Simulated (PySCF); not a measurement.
# C2N2Yb (Yb(NC)2): the cost of one run

Method: PBE0, Yb lcecp-0-SVP with ECP60, N def2-SVP, C def2-SVP; scalar-relativistic core potentials, no spin–orbit coupling; program: PySCF 2.14.0.

1 further run of the same task is left out (for a known fault of the program).

## 1. Starting geometry

5 atoms, charge 0, spin multiplicity 1.

Bond lengths: Yb1–N2 2.434 Å, Yb1–N4 2.434 Å, N2–C3 1.180 Å, N4–C5 1.180 Å. Angles: N2–Yb1–N4 131.8°, Yb1–N2–C3 180.0°, Yb1–N4–C5 180.0°.

As a file:

```xyz
5

Yb    0.0000    0.0000    0.0000
N     2.2219    0.0000    0.9944
C     3.2990    0.0000    1.4764
N    -2.2219    0.0000    0.9944
C    -3.2990    0.0000    1.4764
```

Formal oxidation states: Yb +2. Each metal's 14 4f electrons lie in its core potential, so multiplicities, spins and levels count the valence alone.

## 2. SCF at the start, singlet

Input file run.py (the lines that set the calculation):

```python
mol = gto.M(atom='''
Yb     0.00000     0.00000     0.00000
N      2.22190     0.00000     0.99440
C      3.29900     0.00000     1.47640
N     -2.22190     0.00000     0.99440
C     -3.29900     0.00000     1.47640''',
    basis={'Yb': 'lcecp-0-SVP', 'N': 'def2-SVP', 'C': 'def2-SVP'},
    ecp={'Yb': 'lcecp-0-SVP'},
    charge=0, spin=0)
mf = dft.RKS(mol, xc='PBE0')
mf.grids.atom_grid = (50, 194)  # f atoms: unpruned, at least (60, 302)
mf = mf.density_fit()  # fitting sets: Yb AutoAux, N def2-universal-JKFIT, C def2-universal-JKFIT
mf.conv_tol = 1e-08; mf.max_cycle = 55
mf.kernel(dm0)  # dm0: free metal ions and neutral atoms
```

Launch:

```
OMP_NUM_THREADS=2 python run.py
```

Q: Estimate wall time and peak memory on 2 threads of Arm Neoverse V1, shared host.

About 2.1 s, with a peak of 0.43 GiB.
